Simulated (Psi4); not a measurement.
**InSiH4F (SMILES [F][InH][SiH3]): SVWN5/def2-SVP (core potential)**

What is the vertical singlet–triplet gap of InSiH4F at SVWN5/def2-SVP (core potential)? The job is set up through a Python script.

Program for the calculation: Psi4 1.11.

1 further run of the same task is left out (set aside as unsound or not needed). Runs told in other sessions of the task aren't counted.

### 1 Starting point

InSiH4F: 7 atoms, total charge 0, spin state singlet. SMILES: `[F][InH][SiH3]`. The shape is that of a PBE0-D4/def2-TZVP optimisation.

Bond lengths: F1–In2 1.968 Å, In2–Si3 2.558 Å, In2–H4 1.714 Å, Si3–H5 1.486 Å, Si3–H6 1.486 Å, Si3–H7 1.487 Å. Angles: F1–In2–Si3 109.2°, F1–In2–H4 109.4°, Si3–In2–H4 141.4°, In2–Si3–H5 109.2°, In2–Si3–H6 109.1°, In2–Si3–H7 111.4°, H5–Si3–H6 109.2°, H5–Si3–H7 109.0°, H6–Si3–H7 109.0°.

### 2 Energy and gradient at SVWN5/def2-SVP (core potential)

calc.py

```python
import psi4

psi4.set_memory(2200000000)
psi4.set_num_threads(1)
psi4.core.set_output_file('fh4insi.out', False)

mol = psi4.geometry("""
0 1
F     -0.196000    -2.340000     1.298800
In    -0.756000    -1.164900    -0.176800
Si     0.528000     1.043100    -0.028600
H     -1.937800    -1.965900    -1.125300
H      1.986000     0.765900    -0.108800
H      0.226000     1.696000     1.272200
H      0.149800     1.965800    -1.131400
symmetry c1
""")

psi4.set_options({
    'basis': 'def2-SVP',
    'puream': True,
    'e_convergence': 1e-09,
    'd_convergence': 1e-08,
    'scf_type': 'pk',
    'dft_radial_points': 99,
    'dft_spherical_points': 590,
})

E, wfn = psi4.gradient('scf', dft_functional={"name": "SVWN5", "x_functionals": {"LDA_X": {}}, "c_functionals": {"LDA_C_VWN": {}}}, return_wfn=True)
psi4.oeprop(wfn, 'QUADRUPOLE', 'MAYER_INDICES', 'DIPOLE')
print('gradient / Eh bohr^-1')
print(E.np.round(6))
print(f'energy = {wfn.energy():.10f} Eh')
```

Command:

```bash
$ python calc.py
```

fh4insi.out:

```text
[...]
  Running in c1 symmetry.
[...]
  Nuclear repulsion =  168.681564706163954
[...]
  Multiplicity = 1
[...]
  Nalpha       = 24
  Nbeta        = 24
[...]
    Number of basis functions: 78
[...]
   @RKS iter   1:  -579.40156145835078   -9.86836e-01   7.35213e-03 ADIIS/DIIS
[...]
   @RKS iter  12:  -579.56129725082189   -9.20863e-12   6.68429e-09 DIIS
[...]
    Orbital Energies [Eh]
    ---------------------
    Doubly Occupied:
       1A    -65.111822     2A    -24.011942     3A     -5.036061
       4A     -4.481355     5A     -3.480371     6A     -3.479469
       7A     -3.479453     8A     -2.931396     9A     -2.921461
      10A     -2.921070    11A     -0.949494    12A     -0.707728
      13A     -0.701489    14A     -0.700835    15A     -0.697716
      16A     -0.692819    17A     -0.500703    18A     -0.392222
      19A     -0.326204    20A     -0.326043    21A     -0.298606
      22A     -0.288489    23A     -0.286922    24A     -0.246141
[...]
  @RKS Final Energy:  -579.56129725082189
   => Energetics <=
    Nuclear Repulsion Energy =            168.6815647061639538
    One-Electron Energy =               -1214.2636168534538683
    Two-Electron Energy =                 513.3530482619793247
    DFT Exchange-Correlation Energy =     -47.3322933655113331
    Empirical Dispersion Energy =           0.0000000000000000
    VV10 Nonlocal Energy =                  0.0000000000000000
    Total Energy =                       -579.5612972508218945
[...]
  -Total Gradient:
     Atom            X                  Y                   Z
    ------   -----------------  -----------------  -----------------
       1        0.000430254958     0.000161041712     0.000427738008
       2       -0.003306455849    -0.003650207144    -0.001722094524
       3        0.004825969298     0.007483646159     0.001050641025
       4        0.001407016259     0.001301156253     0.000897484460
       5       -0.006397164359     0.001391849434     0.000207895026
       6        0.001296531158    -0.002652448278    -0.005799839140
       7        0.001723886983    -0.003919152707     0.004836382995
[...]
 Multipole Moments:
 ------------------------------------------------------------------------------------
     Multipole            Electronic (a.u.)      Nuclear  (a.u.)        Total (a.u.)
 ------------------------------------------------------------------------------------
 L = 1.  Multiply by 2.5417464519 to convert [e a0] to [Debye]
 Dipole X            :        -22.8348819           22.6537000           -0.1811819
 Dipole Y            :        -25.6133359           26.3961768            0.7828409
 Dipole Z            :        -11.6498643           10.9066176           -0.7432468
 Magnitude           :                                                    1.0945695
 L = 2.  Multiply by 1.3450342976 to convert [e a0^2] to [Debye ang]
 Quadrupole XX       :       -120.9947214           89.3017094          -31.6930120
 Quadrupole XY       :       -121.6795070          121.4335458           -0.2459611
[...]
```

On the terminal:

```text
gradient / Eh bohr^-1
[[ 0.00043   0.000161  0.000428]
 [-0.003306 -0.00365  -0.001722]
 [ 0.004826  0.007484  0.001051]
 [ 0.001407  0.001301  0.000897]
 [-0.006397  0.001392  0.000208]
 [ 0.001297 -0.002652 -0.0058  ]
 [ 0.001724 -0.003919  0.004836]]
energy = -579.5612972508 Eh
```

It took 17 s on 1 thread of Intel Xeon Platinum 8259CL at 2.50GHz (Skylake/Cascade Lake), shared host; peak memory 0.46 GiB.

### 3 The triplet: the energy at USVWN5/def2-SVP (core potential)

run.py

```python
import psi4

psi4.set_memory(2200000000)
psi4.set_num_threads(1)
psi4.set_output_file('fh4insi.out', False)

geom = psi4.geometry("""
0 3
F     -0.196000    -2.340000     1.298800
In    -0.756000    -1.164900    -0.176800
Si     0.528000     1.043100    -0.028600
H     -1.937800    -1.965900    -1.125300
H      1.986000     0.765900    -0.108800
H      0.226000     1.696000     1.272200
H      0.149800     1.965800    -1.131400
symmetry c1
""")

psi4.set_options({
    'basis': 'def2-SVP',
    'reference': 'uks',
    'puream': True,
    'e_convergence': 1e-09,
    'd_convergence': 1e-08,
    'scf_type': 'pk',
    'dft_radial_points': 99,
    'dft_spherical_points': 590,
    'maxiter': 100,
})

E, wfn = psi4.energy("scf", dft_functional={"name": "SVWN5", "x_functionals": {"LDA_X": {}}, "c_functionals": {"LDA_C_VWN": {}}}, molecule=geom, return_wfn=True)
psi4.oeprop(wfn, "DIPOLE", "LOWDIN_CHARGES", "WIBERG_LOWDIN_INDICES", title="SCF")
print(f'scf energy: {E:.10f} Eh')
```

Command:

```bash
$ python run.py
```

fh4insi.out:

```text
[...]
    !!!  WARNING: ECP capability is in beta. Please check occupations closely.  !!!
[...]
  Running in c1 symmetry.
[...]
  Nuclear repulsion =  168.681564706163954
[...]
  Multiplicity = 3
[...]
  Nalpha       = 25
  Nbeta        = 23
[...]
    Number of basis functions: 78
[...]
   @UKS iter   1:  -579.26773143817127   -8.53006e-01   7.09317e-03 ADIIS/DIIS
[...]
   @UKS iter  15:  -579.41780080490310   -6.82121e-12   8.39844e-09 DIIS
[...]
   @S^2 Observed:                2.001724202E+00
[...]
    Orbital Energies [Eh]
    ---------------------
    Alpha Occupied:
       1A    -65.157388     2A    -24.050756     3A     -5.078710
       4A     -4.483046     5A     -3.526762     6A     -3.521047
       7A     -3.520542     8A     -2.930480     9A     -2.925074
      10A     -2.923206    11A     -0.984388    12A     -0.715192
      13A     -0.709102    14A     -0.701893    15A     -0.696704
      16A     -0.694216    17A     -0.531802    18A     -0.415356
      19A     -0.353420    20A     -0.349123    21A     -0.338704
      22A     -0.320837    23A     -0.313124    24A     -0.290696
      25A     -0.114600
    Alpha Virtual:
[...]
  @UKS Final Energy:  -579.41780080490310
   => Energetics <=
    Nuclear Repulsion Energy =            168.6815647061639538
    One-Electron Energy =               -1213.2408800987666382
    Two-Electron Energy =                 512.3973859899086847
    DFT Exchange-Correlation Energy =     -47.2558714022090953
    Empirical Dispersion Energy =           0.0000000000000000
    VV10 Nonlocal Energy =                  0.0000000000000000
    Total Energy =                       -579.4178008049030950
  UHF NO Occupations:
  HONO-2 :   23  A 1.9995857
  HONO-1 :   24  A 1.0000000
[...]
 Multipole Moments:
 ------------------------------------------------------------------------------------
     Multipole            Electronic (a.u.)      Nuclear  (a.u.)        Total (a.u.)
 ------------------------------------------------------------------------------------
 L = 1.  Multiply by 2.5417464519 to convert [e a0] to [Debye]
 Dipole X            :        -22.5767783           22.6537000            0.0769218
 Dipole Y            :        -25.3063998           26.3961768            1.0897770
 Dipole Z            :        -11.5287074           10.9066176           -0.6220898
 Magnitude           :                                                    1.2571900
[...]
```

The script printed:

```text
scf energy: -579.4178008049 Eh
```

Wall time 21 s (1 thread of Intel Xeon Platinum 8259CL at 2.50GHz (Skylake/Cascade Lake), shared host); peak memory 0.47 GiB.

### 4 What came out

Level: SVWN5/def2-SVP (core potential).

```
                                        quantity          value
                           singlet: total energy  -579.56130 Eh
                          singlet: dipole moment         2.78 D
                            singlet: HOMO energy       -6.70 eV
                            singlet: LUMO energy       -2.84 eV
                          singlet: HOMO–LUMO gap        3.85 eV
               singlet: largest force on an atom     0.461 eV/Å
                           triplet: total energy  -579.41780 Eh
                          triplet: dipole moment         3.20 D
     triplet: HOMO energy (highest over α and β)       -3.12 eV
                                   triplet: ⟨S²⟩          2.002
vertical energy of the triplet above the singlet       3.905 eV
```

In words: At this shape the triplet lies 3.90 eV (377 kJ/mol) above the singlet. The largest force (singlet) is 0.46 eV/Å: the shape isn't a stationary point for this species at this level.
